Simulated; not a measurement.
# Cd2Se: a trial structure relaxed, part 2 of 2

Aim: relax a trial structure of Cd2Se and see where it ends.

DFT PBE, scalar-relativistic, plane waves, PAW. The steps go on from the part before.

**4. Full relaxation**

The end of the coarse run is made exact in the group found at a tolerance of 0.06 Å and reduced to its primitive cell.

The input, input.yaml:

```yaml
crystal:
  lattice:
    - [6.1927339732, 0.0, 0.0]
    - [0.0, 6.1927339732, 0.0]
    - [0.0, 0.0, 6.1927339732]
  atoms:
    - { symbol: Cd, position: [0.25, 0.25, 0.75] }
    - { symbol: Cd, position: [0.75, 0.25, 0.25] }
    - { symbol: Cd, position: [0.25, 0.75, 0.25] }
    - { symbol: Cd, position: [0.75, 0.75, 0.75] }
    - { symbol: Se, position: [0.0, 0.0, 0.0] }
    - { symbol: Se, position: [0.5, 0.5, 0.5] }
basis:
  ecutwfc: 420
kpoints:
  mp_grid: { grid: [6, 6, 6] }
hamiltonian:
  xc: pbe
scf:
  occupations: { method: gaussian, width: 0.1 }
output:
  forces: true
  stress: true
  eigenvalues: true
  write_density: true
  write_potential: true
  elf: true
  volumetric_format: npy
relax:
  adjacent_minimum: "off"
  f_tol: 0.01
  max_steps: 80
  cell: { stress_tol: 0.05 }
```

Launch:

```console
$ dft run input.yaml --threads 1 --pin off --max-ram 2560MiB --backend cpu --events-out ev --progress --plain --runs-dir out
```

What it wrote:

```text
Warning: RAYON_NUM_THREADS=1 ignored (pool sized by the plan → 1); use --threads N
Engine: dft, aarch64-unknown-linux-gnu
Pseudopotentials: kind: paw
Pseudopotential: Cd, paw, valence charge 20, recommended cutoff 420 eV (normal), Cd.paw
Pseudopotential: Se, paw, valence charge 16, recommended cutoff 420 eV (normal), Se.paw
Functional definition: PBE
  parameter kappa = 0.804
  parameter beta = 0.06672455060314922
  exchange = pbe_x(kappa = kappa, mu = beta*pi^2/3)
  correlation = pbe_c(beta = beta)
Crystal: 6 atoms, lattice volume = 237.491 Å³
Basis set: ecut = 420 eV, 4697 PW (Γ), exchange–correlation on 90×90×90 points (8 copies of the dense FFT grid, shifted against one another)
Bands: 68, of which v1, the nominal top of the filled ones, is band 56 counted from 1 (55 counted from 0)
Symmetry: 48 space group operations
Space group: Pn-3m (ITA 224), of the structure as read, at distance tolerance 6.2e-5 Å
k-points: 20 of 216
Non-local potential: Cd, projectors of the file, l = 0: 3, l = 1: 2, l = 2: 2, l = 3: 1
Non-local potential: Se, projectors of the file, l = 0: 2, l = 1: 2, l = 2: 3, l = 3: 1
PAW form: soft (Blöchl's): semilocal exchange-correlation on the pseudo side does not see the compensation charge
PAW one-centre angular grid: Cd, 590 points (default); XC on 64 Gauss nodes
PAW one-centre angular grid: Se, 590 points (default); XC on 64 Gauss nodes
Initial density: superposition of atomic densities (neutral atoms: chi_scale 0, normalization atom), corrected by the library's trained network
Initial wavefunctions: pseudopotential atomic-orbital guess
Functional: x = pbe(κ = 0.804, μ = 0.2195149727645171), c = pbe(β = 0.06672455060314922)
SCF iter   1: F=—  HF=-43954.827799 eV  |F-HF|=—  |Δ(HF+E_count)|=         —  Δρ=3.07e-3  dr2=5.21e-2  ethr=1.77e-3  ⟨swp⟩=6.8  Hψ=5013  notcnv=0  defer=12
preconditioner: auto → LDOS  [metal: Δε(μ)=0.072 eV  Ē_g=10.855 eV  σ=0.100 eV  W_gap=0.39  n_scr=56 (ndim 8)  ℏωp=18.7 eV  f_vac=0.269  D(μ)=1.38/eV (n_scr^D=6)  β→1.0]
SCF iter   2: F=—  HF=-43954.827477 eV  |F-HF|=—  |Δ(HF+E_count)|=   3.22e-4  Δρ=2.31e-3  dr2=2.70e-2  ethr=4.65e-5  ⟨swp⟩=2.0  Hψ=2360  notcnv=0  defer=50
SCF iter   3: F=—  HF=-43954.819467 eV  |F-HF|=—  |Δ(HF+E_count)|=   8.01e-3  Δρ=2.71e-4  dr2=2.42e-4  ethr=2.41e-5  ⟨swp⟩=2.0  Hψ=2158  notcnv=0  defer=50
SCF iter   4: F=—  HF=-43954.819532 eV  |F-HF|=—  |Δ(HF+E_count)|=   6.48e-5  Δρ=1.45e-4  dr2=4.63e-5  ethr=2.16e-7  ⟨swp⟩=2.0  Hψ=2115  notcnv=0  defer=50
SCF iter   5: F=—  HF=-43954.819486 eV  |F-HF|=—  |Δ(HF+E_count)|=   4.52e-5  Δρ=3.94e-5  dr2=4.53e-6  ethr=4.13e-8  ⟨swp⟩=2.0  Hψ=2353  notcnv=0  defer=50
SCF iter   6: F=—  HF=-43954.819488 eV  |F-HF|=—  |Δ(HF+E_count)|=   1.19e-6  Δρ=1.99e-5  dr2=8.27e-7  ethr=4.05e-9  ⟨swp⟩=2.2  Hψ=2131  notcnv=0  defer=50
SCF iter   7: F=-43954.819488 eV  HF=-43954.819488 eV  |F-HF|=2.40e-8  |Δ(HF+E_count)|=   6.66e-7  Δρ=2.64e-6  dr2=1.85e-8  ethr=8.93e-11  ⟨swp⟩=11.3  Hψ=9217  notcnv=0
SCF 1 converged in 7 iterations: F = -43954.819488 eV  dr2 = 1.85e-8
relax step   1: F+E_penalty+E_count = -43954.81948836 eV  Δ(F+E_penalty+E_count) = +0.000e0 eV  max|allowed force component| = 4.819e-19 eV/Å  Δτ_max = 0.0000 Å  P = +0.323 GPa  Ω = 237.491 Å³  (7 SCF iters, dr2 threshold 1.00e-7 eV, accepted)
Crystal: 6 atoms, lattice volume = 240.701 Å³
Basis set: ecut = 420 eV, 4729 PW (Γ), exchange–correlation on 90×90×90 points (8 copies of the dense FFT grid, shifted against one another)
Initial density: handed on by an earlier stage of this run
Initial wavefunctions: those handed on with the density
iter 1 solved again at ethr=1.04e-6 eV; its pass at ethr=3.10e-3 eV (dr2=1.17e-3 eV) is discarded
SCF iter   1: F=—  HF=-43954.823570 eV  |F-HF|=—  |Δ(HF+E_count)|=         —  Δρ=4.30e-4  dr2=1.14e-3  ethr=1.04e-6  ⟨swp⟩=1.6  Hψ=5707  notcnv=0
preconditioner: auto → LDOS  [metal: Δε(μ)=0.060 eV  Ē_g=10.813 eV  σ=0.100 eV  W_gap=0.33  n_scr=56 (ndim 8)  ℏωp=18.5 eV  f_vac=0.279  D(μ)=1.44/eV (n_scr^D=6)  β→1.0]
SCF iter   2: F=—  HF=-43954.823472 eV  |F-HF|=—  |Δ(HF+E_count)|=   9.87e-5  Δρ=3.43e-4  dr2=5.72e-4  ethr=1.02e-6  ⟨swp⟩=2.1  Hψ=1973  notcnv=0
SCF iter   3: F=—  HF=-43954.823301 eV  |F-HF|=—  |Δ(HF+E_count)|=   1.71e-4  Δρ=6.45e-5  dr2=1.15e-5  ethr=5.10e-7  ⟨swp⟩=2.0  Hψ=2161  notcnv=0
SCF iter   4: F=—  HF=-43954.823239 eV  |F-HF|=—  |Δ(HF+E_count)|=   6.18e-5  Δρ=2.68e-5  dr2=1.90e-6  ethr=1.02e-8  ⟨swp⟩=2.0  Hψ=2402  notcnv=0
SCF iter   5: F=-43954.823240 eV  HF=-43954.823240 eV  |F-HF|=7.13e-8  |Δ(HF+E_count)|=   4.32e-7  Δρ=8.95e-6  dr2=1.49e-7  ethr=2.33e-10  ⟨swp⟩=6.5  Hψ=8881  notcnv=0
SCF 2 converged in 5 iterations: F = -43954.823240 eV  dr2 = 1.49e-7
relax step   2: F+E_penalty+E_count = -43954.82323960 eV  Δ(F+E_penalty+E_count) = -3.751e-3 eV  max|allowed force component| = 1.747e-18 eV/Å  Δτ_max = 0.0000 Å  P = +0.109 GPa  Ω = 240.701 Å³  energy of the carried Pulay correction = -5.518e-4 eV  (5 SCF iters, dr2 threshold 2.61e-7 eV, accepted)
Crystal: 6 atoms, lattice volume = 242.360 Å³
iter 1 solved again at ethr=3.80e-7 eV; its pass at ethr=3.10e-3 eV (dr2=4.25e-4 eV) is discarded
SCF iter   1: F=—  HF=-43954.823666 eV  |F-HF|=—  |Δ(HF+E_count)|=         —  Δρ=2.17e-4  dr2=2.95e-4  ethr=3.80e-7  ⟨swp⟩=2.0  Hψ=5662  notcnv=0
preconditioner: auto → LDOS  [metal: Δε(μ)=0.079 eV  Ē_g=10.792 eV  σ=0.100 eV  W_gap=0.42  n_scr=56 (ndim 8)  ℏωp=18.5 eV  f_vac=0.285  D(μ)=1.41/eV (n_scr^D=6)  β→1.0]
SCF iter   2: F=—  HF=-43954.823656 eV  |F-HF|=—  |Δ(HF+E_count)|=   9.43e-6  Δρ=1.75e-4  dr2=1.48e-4  ethr=2.63e-7  ⟨swp⟩=2.0  Hψ=1973  notcnv=0
SCF iter   3: F=—  HF=-43954.823627 eV  |F-HF|=—  |Δ(HF+E_count)|=   2.89e-5  Δρ=3.51e-5  dr2=3.34e-6  ethr=1.32e-7  ⟨swp⟩=2.0  Hψ=2161  notcnv=0
SCF iter   4: F=—  HF=-43954.823542 eV  |F-HF|=—  |Δ(HF+E_count)|=   8.54e-5  Δρ=1.50e-5  dr2=5.79e-7  ethr=2.98e-9  ⟨swp⟩=2.0  Hψ=2402  notcnv=0
SCF iter   5: F=—  HF=-43954.823542 eV  |F-HF|=—  |Δ(HF+E_count)|=   1.02e-7  Δρ=4.31e-6  dr2=3.55e-8  ethr=5.17e-10  ⟨swp⟩=2.0  Hψ=1922  notcnv=0
SCF iter   6: F=-43954.823542 eV  HF=-43954.823542 eV  |F-HF|=3.30e-9  |Δ(HF+E_count)|=   3.35e-9  Δρ=1.05e-6  dr2=2.81e-9  ethr=2.64e-11  ⟨swp⟩=7.0  Hψ=7163  notcnv=0
SCF 3 converged in 6 iterations: F = -43954.823542 eV  dr2 = 2.81e-9
relax step   3: F+E_penalty+E_count = -43954.82354209 eV  Δ(F+E_penalty+E_count) = -3.025e-4 eV  max|allowed force component| = 2.795e-18 eV/Å  Δτ_max = 0.0000 Å  P = +0.004 GPa  Ω = 242.360 Å³  energy of the carried Pulay correction = -8.322e-4 eV  (6 SCF iters, dr2 threshold 2.95e-8 eV, accepted)
Initial wavefunctions: pseudopotential atomic-orbital guess (no wavefunctions were taken with the density)
iter 1 solved again at ethr=1.38e-7 eV; its pass at ethr=3.10e-3 eV (dr2=1.54e-4 eV) is discarded
SCF iter   1: F=—  HF=-43954.815476 eV  |F-HF|=—  |Δ(HF+E_count)|=         —  Δρ=2.80e-4  dr2=8.11e-6  ethr=1.38e-7  ⟨swp⟩=3.0  Hψ=8479  notcnv=0
preconditioner: auto → LDOS  [metal: Δε(μ)=0.076 eV  Ē_g=10.794 eV  σ=0.100 eV  W_gap=0.41  n_scr=56 (ndim 8)  ℏωp=18.5 eV  f_vac=0.287  D(μ)=1.42/eV (n_scr^D=6)  β→1.0]
SCF iter   2: F=—  HF=-43954.824376 eV  |F-HF|=—  |Δ(HF+E_count)|=   8.90e-3  Δρ=2.80e-5  dr2=4.89e-6  ethr=7.24e-9  ⟨swp⟩=2.9  Hψ=2013  notcnv=0
SCF iter   3: F=—  HF=-43954.824357 eV  |F-HF|=—  |Δ(HF+E_count)|=   1.97e-5  Δρ=1.57e-5  dr2=3.24e-7  ethr=4.37e-9  ⟨swp⟩=2.0  Hψ=1961  notcnv=0
SCF iter   4: F=—  HF=-43954.824377 eV  |F-HF|=—  |Δ(HF+E_count)|=   1.99e-5  Δρ=4.26e-6  dr2=9.43e-8  ethr=2.89e-10  ⟨swp⟩=2.0  Hψ=2176  notcnv=0
SCF iter   5: F=—  HF=-43954.824377 eV  |F-HF|=—  |Δ(HF+E_count)|=   3.02e-7  Δρ=9.76e-7  dr2=3.05e-9  ethr=8.42e-11  ⟨swp⟩=2.0  Hψ=2178  notcnv=0
SCF iter   6: F=—  HF=-43954.824377 eV  |F-HF|=—  |Δ(HF+E_count)|=   1.86e-9  Δρ=3.79e-7  dr2=2.53e-10  ethr=2.73e-12  ⟨swp⟩=2.0  Hψ=2161  notcnv=0
SCF iter   7: F=—  HF=-43954.824377 eV  |F-HF|=—  |Δ(HF+E_count)|=  4.87e-10  Δρ=1.71e-7  dr2=7.27e-11  ethr=1.00e-12  ⟨swp⟩=6.3  Hψ=5900  notcnv=0
SCF iter   8: F=-43954.824377 eV  HF=-43954.824377 eV  |F-HF|=0.00e0  |Δ(HF+E_count)|=  2.91e-11  Δρ=4.31e-8  dr2=7.08e-12  ethr=1.00e-12  ⟨swp⟩=5.0  Hψ=5358  notcnv=0
SCF 4 converged in 8 iterations: F = -43954.824377 eV  dr2 = 7.08e-12
relax step   4: F+E_penalty+E_count = -43954.82437703 eV  Δ(F+E_penalty+E_count) = -8.349e-4 eV  max|allowed force component| = 2.698e-18 eV/Å  Δτ_max = 0.0000 Å  P = +0.003 GPa  Ω = 242.360 Å³  stress off target by 2.52e-3 GPa  SCF on the basis re-selected at this cell (its energy is not comparable with the rows above)  (8 SCF iters)
basis re-selected at this cell: Δ(F+E_penalty+E_count) = -8.349e-4 eV, ΔP = -0.002 GPa vs the last step (what re-selecting the basis moved, of the pressure what is left beyond the Pulay correction that the steps carried, after the strain that the cell walked since its last selection, with what the two solves' SCF thresholds leave and, on support functions, any second-order correction that the steps lacked; it is no measure of the basis error at this ecutwfc). This SCF's stress stands 2.52e-3 GPa from its target on what of the cell is left free (relax.cell.stress_tol is 5.00e-2 GPa) and its largest allowed force component is 2.70e-18 eV/Å (relax.f_tol is 1.00e-2 eV/Å): within both
SCF converged after 8 iterations
Free energy (F): -43954.824377 eV
Harris-Foulkes:  -43954.824377 eV  (|F-HF|=0.00e0)
Internal energy: -43954.817254 eV  (E = F + TS)
E sigma→0 (E₀):  -43954.820816 eV
Entropy (-TS):   -0.007123 eV (-1.187 meV/atom)
Fermi energy:    6.071219 eV
--- Per-component energies (eV) ---
  E_band       = -3161.128577
  E_kinetic    = 2251.761775
  E_local      = -22992.349075  (includes V_loc(G=0)·N_el)
  E_nonlocal   = -1059.676678
  E_hartree    = 10719.320059
  E_xc         = -909.925188
  E_vxc        = -1074.905586  (∫ρ·V_xc dr)
  E_paw        = -20155.637869  (= ΣΔE_a)
  E_vpaw       = -1724.598398  (= ΣTr[D̂ρ^β])
  E_aug_tail   = -0.001174  (compensation charges beyond the density's cutoff)
  E_ewald      = -11808.309103
  E_smearing   = -0.007123  (= −TS)
  E_closure    = 0.000000  (closes the sum)
  Σ components = -43954.824377   (vs F -43954.824377, Δ=0.00e0)
--- Forces (eV/Å), atoms counted from 1 ---
  atom   1  Cd    -0.00000000     0.00000000     0.00000000
  atom   2  Cd     0.00000000    -0.00000000     0.00000000
  atom   3  Cd     0.00000000     0.00000000     0.00000000
  atom   4  Cd     0.00000000    -0.00000000     0.00000000
  atom   5  Se    -0.00000000     0.00000000    -0.00000000
  atom   6  Se     0.00000000     0.00000000     0.00000000
  max |Σ_I F_I| component: 1.16e-18 eV/Å
--- Stress (GPa, compression-positive) ---
        0.002524       0.000000      -0.000000
        0.000000       0.002524      -0.000000
       -0.000000      -0.000000       0.002524
  P = ⅓ Tr σ = 0.0025 GPa (0.025 kbar)
--- Band table (eV; the first three rows and the last of 20) ---
  k-point 0: bands = ["-97.3844", "-97.3844", "-97.3844", "-97.3844", "-58.4628", "-58.4628", "-58.4627", "-58.4627", "-58.4627", "-58.4627", "-58.4627", "-58.4627", "-58.4105", "-58.4103", "-58.4103", "-58.4103", "-42.7455", "-42.7455", "-42.7455", "-42.7454", "-42.7454", "-42.7454", "-42.7431", "-42.7431", "-42.7431", "-42.7431", "-8.2548", "-7.8308", "-3.5901", "-3.5901", "-3.5901", "-3.3204", "-3.3204", "-3.3026", "-3.3026", "-3.3026", "-3.2433", "-3.2433", "-3.2357", "-3.2357", "-3.2357", "-3.2063", "-3.2063", "-3.2063", "-3.1930", "-3.1930", "-3.1930", "-2.8807", "1.4110", "1.4110", "1.4110", "2.1025", "2.1025", "2.1025", "2.7088", "5.6747", "5.6747", "7.0970", "7.0970", "7.0970", "8.9634", "8.9634", "8.9634", "10.1851", "10.6202", "10.6202", "10.6202", "10.7755"]
  k-point 1: bands = ["-97.3844", "-97.3844", "-97.3844", "-97.3844", "-58.4628", "-58.4628", "-58.4627", "-58.4627", "-58.4627", "-58.4627", "-58.4627", "-58.4627", "-58.4105", "-58.4103", "-58.4103", "-58.4103", "-42.7455", "-42.7455", "-42.7455", "-42.7454", "-42.7454", "-42.7454", "-42.7431", "-42.7431", "-42.7431", "-42.7431", "-8.2291", "-7.8625", "-3.5808", "-3.5808", "-3.5390", "-3.3178", "-3.3124", "-3.3023", "-3.3023", "-3.2957", "-3.2476", "-3.2408", "-3.2377", "-3.2377", "-3.2371", "-3.2114", "-3.2114", "-3.2089", "-3.2021", "-3.1967", "-3.1967", "-2.9114", "1.3225", "1.4200", "1.4200", "1.6861", "2.1117", "2.1117", "3.2913", "5.7966", "5.9317", "6.8949", "6.9148", "6.9148", "8.4027", "8.9473", "8.9473", "9.8804", "10.1523", "10.3841", "10.3841", "11.1871"]
  k-point 2: bands = ["-97.3844", "-97.3844", "-97.3844", "-97.3844", "-58.4628", "-58.4628", "-58.4627", "-58.4627", "-58.4627", "-58.4627", "-58.4627", "-58.4627", "-58.4104", "-58.4104", "-58.4103", "-58.4103", "-42.7455", "-42.7455", "-42.7455", "-42.7454", "-42.7454", "-42.7454", "-42.7431", "-42.7431", "-42.7431", "-42.7431", "-8.1573", "-7.9463", "-3.5603", "-3.5603", "-3.4171", "-3.3135", "-3.3049", "-3.3049", "-3.2902", "-3.2780", "-3.2591", "-3.2411", "-3.2411", "-3.2341", "-3.2282", "-3.2267", "-3.2223", "-3.2223", "-3.2155", "-3.2025", "-3.2025", "-3.0040", "1.1639", "1.2804", "1.4386", "1.4386", "2.1295", "2.1295", "4.1869", "5.9372", "6.1570", "6.6418", "6.6418", "7.0267", "7.5166", "8.6771", "8.6771", "9.1760", "9.9154", "10.9542", "10.9542", "11.2603"]
  k-point 19: bands = ["-97.3844", "-97.3844", "-97.3844", "-97.3844", "-58.4628", "-58.4628", "-58.4628", "-58.4627", "-58.4627", "-58.4627", "-58.4627", "-58.4627", "-58.4105", "-58.4103", "-58.4103", "-58.4103", "-42.7455", "-42.7455", "-42.7455", "-42.7454", "-42.7454", "-42.7454", "-42.7431", "-42.7431", "-42.7431", "-42.7431", "-8.2230", "-7.8490", "-3.5859", "-3.5859", "-3.5859", "-3.2861", "-3.2861", "-3.2861", "-3.2860", "-3.2860", "-3.2675", "-3.2675", "-3.2675", "-3.2357", "-3.2357", "-3.2357", "-3.2046", "-3.2046", "-3.2000", "-3.2000", "-3.2000", "-2.7469", "1.1185", "1.1185", "1.1185", "1.7445", "1.7445", "1.7445", "5.2346", "6.4665", "6.4665", "6.4665", "6.6459", "6.6459", "6.6459", "8.9600", "9.8915", "9.8915", "10.7951", "10.7951", "10.7951", "12.3695"]
--- Relaxed structure (3 steps of the walk, 3 accepted, 1 SCFs on fresh bases) ---
  F+E_penalty+E_count = -43954.82437703 eV   max|allowed force component| = 2.698e-18 eV/Å   (the final SCF, on the basis selected at the relaxed cell)
  cell:  # Å, volume = 242.3604 Å³
    - [6.234771629869751, -6.7407548053553255e-34, 0.0]
    - [9.62964972193618e-35, 6.234771629869751, -1.6049416203226967e-35]
    - [-6.419766481290786e-35, -1.6049416203226967e-35, 6.234771629869751]
  atoms:
    - { symbol: Cd, position: [0.25, 0.25, 0.75] }
    - { symbol: Cd, position: [0.75, 0.25, 0.25] }
    - { symbol: Cd, position: [0.25, 0.75, 0.25] }
    - { symbol: Cd, position: [0.75, 0.75, 0.75] }
    - { symbol: Se, position: [6.035800715522372e-36, 2.650580820192041e-35, -2.631725533869876e-36] }
    - { symbol: Se, position: [0.5, 0.5, 0.5] }
```

It took 84 s on 1 thread of Arm Neoverse V2, shared host; peak memory 0.6 GiB.

The steps of the relaxation:

```csv
step,energy from step 1 (eV/cell),largest force component (eV/Å),pressure (GPa),volume (Å³)
1,0.0000,0.0000,0.32,237.49
2,-0.0038,0.0000,0.11,240.70
3,-0.0041,0.0000,0.00,242.36
4,-0.0049,0.0000,0.00,242.36
```

Step 1 is the start. Step 4 repeats the geometry before it on a plane-wave basis chosen anew for that cell, so its energy need not be comparable with the rows above.

|  | before | after | change |
| --- | --- | --- | --- |
| a (Å) | 6.193 | 6.235 | +0.7 % |
| b (Å) | 6.193 | 6.235 | +0.7 % |
| c (Å) | 6.193 | 6.235 | +0.7 % |
| volume (Å³/atom) | 39.58 | 40.39 | +2.1 % |
| shortest distance (Å) | 2.682 | 2.700 | +0.7 % |
| space group (0.01 Å) | Pn-3m | Pn-3m | same |

Forces and stress were held to the start's 48 operations: a distortion of lower symmetry was not tested.

Density in a lattice plane of the grid's cell (edges 6.23 and 6.23 Å, at 0.250 of the third edge), which holds Cd.

Ten even steps from '0' (0.01 e/Å³) to '9' (26.62 e/Å³):
```
000000000000000000000000
000000000000000000000000
000001210000000000000000
000024642000000000000000
000037973000000000000000
000024642000000000000000
000001210000000000000000
000000000000000000000000
000000000000000000000000
000000000000000000000000
000000000000000000000000
000000000000000000000000
000000000000000001210000
000000000000000024642000
000000000000000037973000
000000000000000024642000
000000000000000001210000
000000000000000000000000
000000000000000000000000
000000000000000000000000
```
Columns run along the first of these edges and rows up along the second, over one cell in 24 and 20 even steps from the bottom left corner. Atoms in the plane (fractional): Cd at (0.25, 0.75), Cd at (0.75, 0.25).

ELF in the same plane.

Ten even steps from '0' (0.02) to '9' (0.92):
```
332211111111000001111223
222122322211100000001122
211234544221110000000011
112357875321110000000001
112468986421110000000001
112357875321110000000001
112244543211211000000001
111222322122222110000000
011111111223332211110000
001111111233333211111110
000001111223332211111111
100000001122222122322211
110000000011211234544221
110000000001112357875321
110000000001112468986421
110000000001112357875321
211000000001112244543211
222110000000111222322122
332211110000011111111223
333211111110001111111233
```
Columns run along the first of these edges and rows up along the second, over one cell in 24 and 20 even steps from the bottom left corner. Atoms in the plane (fractional): Cd at (0.25, 0.75), Cd at (0.75, 0.25).

Both are smooth fields of the valence electrons: close to the nuclei they are not physical.

Outside the cores ELF peaks at 0.81 in the shell around Se, 0.8 Å from Se.

**5. Outcome**

What follows sums up all 2 parts. Changes of volume or cell count from the first structure of part 1.

```
                              quantity                                                                      value
symmetry at the end (tolerance 0.05 Å)                                                space group Pn-3m (No. 224)
                     conventional cell  a = 6.235 Å, b = 6.235 Å, c = 6.235 Å, α = 90.00°, β = 90.00°, γ = 90.00°
                                volume                                                              40.39 Å³/atom
              energy over the elements                                                              +0.19 eV/atom
                       gap on the mesh                                                               none (metal)
```

What this shows: The space group Pn-3m (No. 224) is kept, and the volume per atom grows by 47.5 % from the first guess. The formation energy is positive, so the separate elements lie lower. No finished test with a distortion of lower symmetry is shown, so the end may be a saddle point. Spin polarisation is off in the runs that give these values; a magnetic solution could lie lower.
